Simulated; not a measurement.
# GaF3: properties of a relaxed candidate, part 3 of 4

The task, for GaF3: compute bands, density of states and charges, tighten the relaxation and test it by its phonons.

DFT PBE, scalar-relativistic, plane waves, PAW.

## 4. A stricter relaxation, on the response runs' mesh and smearing

input.yaml

```yaml
crystal:
  lattice:
    - [7.3667155708, 0.0, 0.0]
    - [-3.6833577854, 6.3797628268, 0.0]
    - [0.0, 0.0, 3.8300577165]
  atoms:
    - { symbol: Ga, position: [0.5, 0.0, 0.0] }
    - { symbol: Ga, position: [0.5, 0.5, 0.0] }
    - { symbol: Ga, position: [0.0, 0.5, 0.0] }
    - { symbol: F, position: [0.5, 0.0, 0.5] }
    - { symbol: F, position: [0.5823056945, 0.7911528472, 0.0] }
    - { symbol: F, position: [0.4176943055, 0.2088471528, 0.0] }
    - { symbol: F, position: [0.2088471528, 0.7911528472, 0.0] }
    - { symbol: F, position: [0.7911528472, 0.2088471528, 0.0] }
    - { symbol: F, position: [0.5, 0.5, 0.5] }
    - { symbol: F, position: [0.2088471528, 0.4176943055, 0.0] }
    - { symbol: F, position: [0.7911528472, 0.5823056945, 0.0] }
    - { symbol: F, position: [0.0, 0.5, 0.5] }
basis:
  ecutwfc: 420
kpoints:
  mp_grid: { grid: [6, 6, 6] }
hamiltonian:
  xc: pbe
scf:
  occupations: { method: fixed }
output:
  forces: true
  stress: true
  eigenvalues: true
relax:
  adjacent_minimum: "off"
  f_tol: 0.001
  max_steps: 60
  cell: { stress_tol: 0.01 }
```

On the command line:

```
$ dft run input.yaml --threads 1 --pin off --max-ram 2560MiB --backend cpu --events-out ev --progress --plain --runs-dir out
```

What it wrote:

```text
Warning: RAYON_NUM_THREADS=1 ignored (pool sized by the plan → 1); use --threads N
Engine: dft, aarch64-unknown-linux-gnu
Pseudopotentials: kind: paw
Pseudopotential: Ga, paw, valence charge 13, recommended cutoff 420 eV (normal), Ga.paw
Pseudopotential: F, paw, valence charge 7, recommended cutoff 420 eV (normal), F.paw
Functional definition: PBE
  parameter kappa = 0.804
  parameter beta = 0.06672455060314922
  exchange = pbe_x(kappa = kappa, mu = beta*pi^2/3)
  correlation = pbe_c(beta = beta)
Crystal: 12 atoms, lattice volume = 180.005 Å³
Basis set: ecut = 420 eV, 3517 PW (Γ), exchange–correlation on 100×100×54 points (8 copies of the dense FFT grid, shifted against one another)
Bands: 63, of which v1, the nominal top of the filled ones, is band 51 counted from 1 (50 counted from 0)
Symmetry: 24 space group operations
Space group: P6/mmm (ITA 191), of the structure as read, at distance tolerance 5.6e-5 Å
k-points: 28 of 216
Non-local potential: Ga, projectors of the file, l = 0: 2, l = 1: 2, l = 2: 3, l = 3: 1
Non-local potential: F, projectors of the file, l = 0: 2, l = 1: 2, l = 2: 1
PAW form: soft (Blöchl's): semilocal exchange-correlation on the pseudo side does not see the compensation charge
PAW one-centre angular grid: Ga, 590 points (default); XC on 64 Gauss nodes
PAW one-centre angular grid: F, 110 points (default); XC on 64 Gauss nodes
Initial density: superposition of atomic densities (neutral atoms: chi_scale 0, normalization atom), corrected by the library's trained network
Initial wavefunctions: pseudopotential atomic-orbital guess
Functional: x = pbe(κ = 0.804, μ = 0.2195149727645171), c = pbe(β = 0.06672455060314922)
SCF iter   1: F=—  HF=-18630.368485 eV  |F-HF|=—  |Δ(HF+E_count)|=         —  Δρ=1.06e-3  dr2=1.89e-3  ethr=1.77e-3  ⟨swp⟩=4.9  Hψ=5600  notcnv=0  defer=273
preconditioner: auto → Resta (q_TF=auto, 2.482 Å⁻¹)  ε∞=3.1  [insulator: Δε(μ)=4.358 eV  Ē_g=19.402 eV  n_scr=44 (ndim 8)  ℏωp=28.0 eV  f_vac=0.318  ε∞_Penn≈3.1  vacuum switching on, ρ_ref=2.7e-2 e/Å³]
SCF iter   2: F=—  HF=-18630.372287 eV  |F-HF|=—  |Δ(HF+E_count)|=   3.80e-3  Δρ=5.34e-4  dr2=5.52e-4  ethr=1.85e-6  ⟨swp⟩=2.4  Hψ=3552  notcnv=0  defer=276
SCF iter   3: F=—  HF=-18630.374724 eV  |F-HF|=—  |Δ(HF+E_count)|=   2.44e-3  Δρ=2.13e-4  dr2=5.19e-5  ethr=5.41e-7  ⟨swp⟩=2.1  Hψ=2849  notcnv=0  defer=276
SCF iter   4: F=—  HF=-18630.374785 eV  |F-HF|=—  |Δ(HF+E_count)|=   6.11e-5  Δρ=6.30e-5  dr2=5.94e-6  ethr=5.09e-8  ⟨swp⟩=2.0  Hψ=2896  notcnv=0  defer=256
SCF iter   5: F=—  HF=-18630.374783 eV  |F-HF|=—  |Δ(HF+E_count)|=   1.49e-6  Δρ=2.20e-5  dr2=7.26e-7  ethr=5.82e-9  ⟨swp⟩=2.1  Hψ=2375  notcnv=0  defer=255
SCF iter   6: F=—  HF=-18630.374783 eV  |F-HF|=—  |Δ(HF+E_count)|=   1.87e-7  Δρ=1.57e-5  dr2=2.40e-7  ethr=7.12e-10  ⟨swp⟩=2.0  Hψ=3038  notcnv=0  defer=255
SCF iter   7: F=-18630.374783 eV  HF=-18630.374783 eV  |F-HF|=1.15e-9  |Δ(HF+E_count)|=   1.00e-7  Δρ=1.74e-6  dr2=3.42e-9  ethr=9.80e-11  ⟨swp⟩=12.4  Hψ=8598  notcnv=0
SCF 1 converged in 7 iterations: F = -18630.374783 eV  dr2 = 3.42e-9
relax step   1: F+E_penalty+E_count = -18630.37478309 eV  Δ(F+E_penalty+E_count) = +0.000e0 eV  max|allowed force component| = 5.946e-5 eV/Å  Δτ_max = 0.0000 Å  P = -0.015 GPa  Ω = 180.005 Å³  (7 SCF iters, dr2 threshold 1.00e-7 eV, accepted)
Crystal: 12 atoms, lattice volume = 179.986 Å³
Initial density: handed on by an earlier stage of this run
Initial wavefunctions: those handed on with the density
iter 1 solved again at ethr=2.92e-10 eV; its pass at ethr=3.10e-3 eV (dr2=2.98e-7 eV) is discarded
SCF iter   1: F=—  HF=-18630.374750 eV  |F-HF|=—  |Δ(HF+E_count)|=         —  Δρ=1.69e-5  dr2=2.61e-7  ethr=2.92e-10  ⟨swp⟩=2.5  Hψ=6325  notcnv=0
preconditioner: auto → Resta (q_TF=auto, 2.482 Å⁻¹)  ε∞=3.1  [insulator: Δε(μ)=4.363 eV  Ē_g=19.371 eV  n_scr=44 (ndim 8)  ℏωp=28.0 eV  f_vac=0.321  ε∞_Penn≈3.1  vacuum switching on, ρ_ref=2.7e-2 e/Å³]
SCF iter   2: F=—  HF=-18630.374857 eV  |F-HF|=—  |Δ(HF+E_count)|=   1.07e-4  Δρ=8.65e-6  dr2=6.52e-8  ethr=2.56e-10  ⟨swp⟩=2.8  Hψ=3110  notcnv=0
SCF iter   3: F=—  HF=-18630.374857 eV  |F-HF|=—  |Δ(HF+E_count)|=   1.82e-8  Δρ=4.17e-6  dr2=1.69e-8  ethr=6.40e-11  ⟨swp⟩=2.7  Hψ=3156  notcnv=0
SCF iter   4: F=—  HF=-18630.374857 eV  |F-HF|=—  |Δ(HF+E_count)|=   5.00e-9  Δρ=7.53e-7  dr2=9.23e-10  ethr=1.65e-11  ⟨swp⟩=2.6  Hψ=3083  notcnv=0
SCF iter   5: F=-18630.374857 eV  HF=-18630.374857 eV  |F-HF|=4.00e-11  |Δ(HF+E_count)|=  1.16e-10  Δρ=5.24e-7  dr2=2.71e-10  ethr=1.00e-12  ⟨swp⟩=6.5  Hψ=7631  notcnv=0
SCF 2 converged in 5 iterations: F = -18630.374857 eV  dr2 = 2.71e-10
relax step   2: F+E_penalty+E_count = -18630.37485702 eV  Δ(F+E_penalty+E_count) = -7.393e-5 eV  max|allowed force component| = 2.110e-4 eV/Å  Δτ_max = 0.0001 Å  P = -0.006 GPa  Ω = 179.986 Å³  energy of the carried Pulay correction = +7.255e-5 eV  (5 SCF iters, dr2 threshold 8.91e-10 eV, accepted)
Initial wavefunctions: pseudopotential atomic-orbital guess (no wavefunctions were taken with the density)
iter 1 solved again at ethr=8.12e-8 eV; its pass at ethr=3.10e-3 eV (dr2=8.28e-5 eV) is discarded
SCF iter   1: F=—  HF=-18630.374734 eV  |F-HF|=—  |Δ(HF+E_count)|=         —  Δρ=7.01e-6  dr2=3.15e-8  ethr=8.12e-8  ⟨swp⟩=3.6  Hψ=10212  notcnv=0  defer=276
preconditioner: auto → Resta (q_TF=auto, 2.482 Å⁻¹)  ε∞=3.1  [insulator: Δε(μ)=4.363 eV  Ē_g=19.384 eV  n_scr=44 (ndim 8)  ℏωp=28.0 eV  f_vac=0.321  ε∞_Penn≈3.1  vacuum switching on, ρ_ref=2.7e-2 e/Å³]
SCF iter   2: F=—  HF=-18630.374835 eV  |F-HF|=—  |Δ(HF+E_count)|=   1.02e-4  Δρ=4.68e-6  dr2=2.08e-8  ethr=3.09e-11  ⟨swp⟩=3.0  Hψ=4054  notcnv=0  defer=222
SCF iter   3: F=—  HF=-18630.374835 eV  |F-HF|=—  |Δ(HF+E_count)|=   2.71e-9  Δρ=2.23e-6  dr2=3.67e-9  ethr=2.04e-11  ⟨swp⟩=2.0  Hψ=2183  notcnv=0  defer=222
SCF iter   4: F=—  HF=-18630.374835 eV  |F-HF|=—  |Δ(HF+E_count)|=  3.57e-10  Δρ=1.29e-6  dr2=9.97e-10  ethr=3.59e-12  ⟨swp⟩=2.0  Hψ=1995  notcnv=0  defer=222
SCF iter   5: F=—  HF=-18630.374835 eV  |F-HF|=—  |Δ(HF+E_count)|=  6.40e-10  Δρ=1.04e-7  dr2=7.02e-12  ethr=1.00e-12  ⟨swp⟩=2.1  Hψ=2621  notcnv=0  defer=223
SCF iter   6: F=-18630.374835 eV  HF=-18630.374835 eV  |F-HF|=3.64e-12  |Δ(HF+E_count)|=  1.09e-11  Δρ=3.89e-8  dr2=1.30e-12  ethr=1.00e-12  ⟨swp⟩=13.2  Hψ=9369  notcnv=0
SCF 3 converged in 6 iterations: F = -18630.374835 eV  dr2 = 1.30e-12
relax step   3: F+E_penalty+E_count = -18630.37483542 eV  Δ(F+E_penalty+E_count) = +2.160e-5 eV  max|allowed force component| = 2.099e-4 eV/Å  Δτ_max = 0.0000 Å  P = -0.007 GPa  Ω = 179.986 Å³  stress off target by 9.87e-3 GPa  SCF on the basis re-selected at this cell (its energy is not comparable with the rows above)  (6 SCF iters)
basis re-selected at this cell: Δ(F+E_penalty+E_count) = +2.160e-5 eV, ΔP = -0.001 GPa vs the last step (what re-selecting the basis moved, of the pressure what is left beyond the Pulay correction that the steps carried, after the strain that the cell walked since its last selection, with what the two solves' SCF thresholds leave and, on support functions, any second-order correction that the steps lacked; it is no measure of the basis error at this ecutwfc). This SCF's stress stands 9.87e-3 GPa from its target on what of the cell is left free (relax.cell.stress_tol is 1.00e-2 GPa) and its largest allowed force component is 2.10e-4 eV/Å (relax.f_tol is 1.00e-3 eV/Å): within both
SCF converged after 6 iterations
Free energy (F): -18630.374835 eV
Harris-Foulkes:  -18630.374835 eV  (|F-HF|=3.64e-12)
Internal energy: -18630.374835 eV  (E = F + TS)
E sigma→0 (E₀):  -18630.374835 eV
Fermi energy:    -0.616542 eV
--- Per-component energies (eV) ---
  E_band       = -875.598158
  E_kinetic    = 2200.707441
  E_local      = -15416.403062  (includes V_loc(G=0)·N_el)
  E_nonlocal   = 1973.638004
  E_hartree    = 6675.186898
  E_xc         = -911.052093
  E_vxc        = -1077.607300  (∫ρ·V_xc dr)
  E_paw        = -7817.595184  (= ΣΔE_a)
  E_vpaw       = -1906.325630  (= ΣTr[D̂ρ^β])
  E_aug_tail   = 0.018587  (compensation charges beyond the density's cutoff)
  E_ewald      = -5334.875426
  E_smearing   = -0.000000  (= −TS)
  E_closure    = 0.000000  (closes the sum)
  Σ components = -18630.374835   (vs F -18630.374835, Δ=0.00e0)
--- Forces (eV/Å), atoms counted from 1 ---
  atom   1  Ga    -0.00000000     0.00000000     0.00000000
  atom   2  Ga     0.00000000    -0.00000000     0.00000000
  atom   3  Ga    -0.00000000     0.00000000     0.00000000
  atom   4  F      0.00000000     0.00000000     0.00000000
  atom   5  F     -0.00018180    -0.00010496     0.00000000
  atom   6  F      0.00018180     0.00010496    -0.00000000
  atom   7  F      0.00018180    -0.00010496     0.00000000
  atom   8  F     -0.00018180     0.00010496    -0.00000000
  atom   9  F     -0.00000000    -0.00000000     0.00000000
  atom  10  F      0.00000000     0.00020993    -0.00000000
  atom  11  F      0.00000000    -0.00020993     0.00000000
  atom  12  F      0.00000000    -0.00000000     0.00000000
  max |Σ_I F_I| component: 8.67e-19 eV/Å
--- Stress (GPa, compression-positive) ---
       -0.009873       0.000000       0.000000
       -0.000000      -0.009873      -0.000000
        0.000000      -0.000000      -0.001855
  P = ⅓ Tr σ = -0.0072 GPa (-0.072 kbar)
--- Band table (eV; the first three rows and the last of 28) ---
  k-point 0: bands = ["-21.8065", "-21.2997", "-21.2997", "-20.9998", "-20.9998", "-20.9878", "-20.8323", "-20.8323", "-20.8173", "-12.4743", "-12.1973", "-12.1973", "-12.1040", "-12.0519", "-12.0502", "-12.0502", "-12.0117", "-12.0056", "-12.0056", "-12.0046", "-12.0046", "-11.5767", "-11.5767", "-11.5714", "-5.1142", "-5.1142", "-4.8681", "-4.8020", "-4.3873", "-4.3873", "-4.3569", "-4.3569", "-2.9996", "-2.9823", "-1.8669", "-1.8669", "-1.5693", "-1.5693", "-1.5565", "-1.5332", "-1.4806", "-1.4778", "-1.4778", "-1.3469", "-1.3288", "-1.3288", "-1.2822", "-1.2685", "-1.2685", "-1.2418", "-1.2418", "3.7464", "7.4501", "7.4501", "9.3228", "10.6718", "10.7081", "10.7081", "11.9084", "14.3531", "14.3531", "14.5333", "14.5333"]
  k-point 1: bands = ["-21.7442", "-21.2426", "-21.2426", "-20.9964", "-20.9964", "-20.9844", "-20.8382", "-20.8382", "-20.8357", "-12.4742", "-12.2413", "-12.2413", "-12.1041", "-12.0639", "-12.0615", "-12.0615", "-12.0214", "-12.0152", "-12.0152", "-12.0138", "-12.0138", "-11.7682", "-11.6681", "-11.6681", "-5.9764", "-5.9764", "-4.8108", "-4.7523", "-4.2962", "-4.2962", "-3.3132", "-3.3132", "-2.9428", "-2.8989", "-2.2022", "-2.2022", "-1.9605", "-1.5736", "-1.5318", "-1.4938", "-1.4938", "-1.3824", "-1.3824", "-1.3340", "-1.3212", "-1.3212", "-1.2271", "-1.2271", "-1.1669", "-1.1669", "-1.0876", "4.3544", "7.7484", "7.7484", "9.5918", "10.7600", "10.7600", "10.7661", "11.8306", "13.7456", "13.7456", "14.2468", "14.2468"]
  k-point 2: bands = ["-21.6044", "-21.1134", "-21.1134", "-20.9897", "-20.9897", "-20.9774", "-20.8853", "-20.8614", "-20.8614", "-12.4738", "-12.3942", "-12.3942", "-12.1536", "-12.0940", "-12.0878", "-12.0840", "-12.0840", "-12.0407", "-12.0343", "-12.0343", "-12.0320", "-12.0320", "-11.7947", "-11.7947", "-6.6604", "-6.6604", "-4.6905", "-4.6595", "-4.1679", "-4.1679", "-2.8388", "-2.6679", "-2.5172", "-2.5172", "-2.3222", "-2.2051", "-2.2051", "-2.0092", "-1.5286", "-1.4998", "-1.4998", "-1.4798", "-1.4798", "-1.4430", "-1.4201", "-1.4201", "-1.1866", "-1.1866", "-0.7735", "-0.7735", "-0.7709", "5.7366", "8.6346", "8.6346", "10.1664", "10.8472", "10.8472", "10.9970", "11.3601", "12.2758", "12.2758", "13.2622", "13.5236"]
  k-point 27: bands = ["-21.3198", "-21.3198", "-21.1315", "-20.9413", "-20.9413", "-20.9059", "-20.9059", "-20.8910", "-20.8835", "-12.4508", "-12.4060", "-12.4060", "-12.1756", "-12.1756", "-12.0852", "-12.0835", "-12.0835", "-12.0610", "-12.0610", "-12.0585", "-12.0585", "-12.0539", "-12.0283", "-11.8322", "-7.3122", "-6.2251", "-6.2251", "-3.4747", "-3.4747", "-3.2516", "-2.8069", "-2.8069", "-2.6033", "-2.5953", "-2.5953", "-2.2992", "-2.2992", "-1.9901", "-1.9450", "-1.7934", "-1.6386", "-1.6386", "-1.3540", "-1.3540", "-1.2170", "-1.2170", "-1.0159", "-0.9658", "-0.8140", "-0.7414", "-0.7414", "7.8744", "7.8744", "8.4819", "10.6240", "10.6240", "10.7359", "11.5996", "11.7579", "11.7579", "12.1083", "13.4336", "13.4336"]
--- Relaxed structure (2 steps of the walk, 2 accepted, 1 SCFs on fresh bases) ---
  F+E_penalty+E_count = -18630.37483542 eV   max|allowed force component| = 2.099e-4 eV/Å   (the final SCF, on the basis selected at the relaxed cell)
  cell:  # Å, volume = 179.9865 Å³
    - [7.366382772187206, 0.0, 1.3087355739442202e-36]
    - [-3.683191386093603, 6.379474614714159, -6.589305763863924e-21]
    - [6.804297974661563e-37, -3.955855738290604e-21, 3.8300169560446022]
  atoms:
    - { symbol: Ga, position: [0.5000000000000001, -3.5404992118652713e-22, 2.4553036801679994e-38] }
    - { symbol: Ga, position: [0.5, 0.5, 1.88079096131566e-37] }
    - { symbol: Ga, position: [-5.551115123125783e-17, 0.5, -1.88079096131566e-37] }
    - { symbol: F, position: [0.5000000000000001, -3.5404992118652717e-22, 0.5] }
    - { symbol: F, position: [0.5823219646200838, 0.791160982310042, 2.507378208013928e-22] }
    - { symbol: F, position: [0.4176780353799162, 0.20883901768995808, -2.507378208013931e-22] }
    - { symbol: F, position: [0.20883901768995808, 0.791160982310042, 2.5073782080139337e-22] }
    - { symbol: F, position: [0.791160982310042, 0.20883901768995808, -2.507378208013936e-22] }
    - { symbol: F, position: [0.5, 0.5, 0.5] }
    - { symbol: F, position: [0.20883901768995808, 0.41767803537991616, -5.014756416027978e-22] }
    - { symbol: F, position: [0.7911609823100421, 0.5823219646200838, 5.014756416027972e-22] }
    - { symbol: F, position: [-5.5510996208470794e-17, 0.5, 0.5] }
```

Wall time 70 s (1 thread of Arm Neoverse V1, shared host); peak memory 0.54 GiB.

Relaxation path:

| step | E - E(step 1) (eV/cell) | largest force component (eV/Å) | pressure (GPa) | volume (Å³) |
| --- | --- | --- | --- | --- |
| 1 | 0.0000 | 0.0001 | -0.01 | 180.00 |
| 2 | -0.0001 | 0.0002 | -0.01 | 179.99 |
| 3 | -0.0001 | 0.0002 | -0.01 | 179.99 |

Step 1 is the start. Step 3 repeats the geometry before it on a plane-wave basis chosen anew for that cell, so its energy need not be comparable with the rows above.

|  | before | after | change |
| --- | --- | --- | --- |
| a (Å) | 7.367 | 7.366 | 0.0 % |
| b (Å) | 7.367 | 7.366 | 0.0 % |
| c (Å) | 3.830 | 3.830 | 0.0 % |
| volume (Å³/atom) | 15.00 | 15.00 | 0.0 % |
| shortest distance (Å) | 1.915 | 1.915 | 0.0 % |
| space group (0.01 Å) | P6/mmm | P6/mmm | same |

The run keeps the 24 symmetry operations of the start, so it could not have lowered the symmetry.

[end of part 3 of 4]
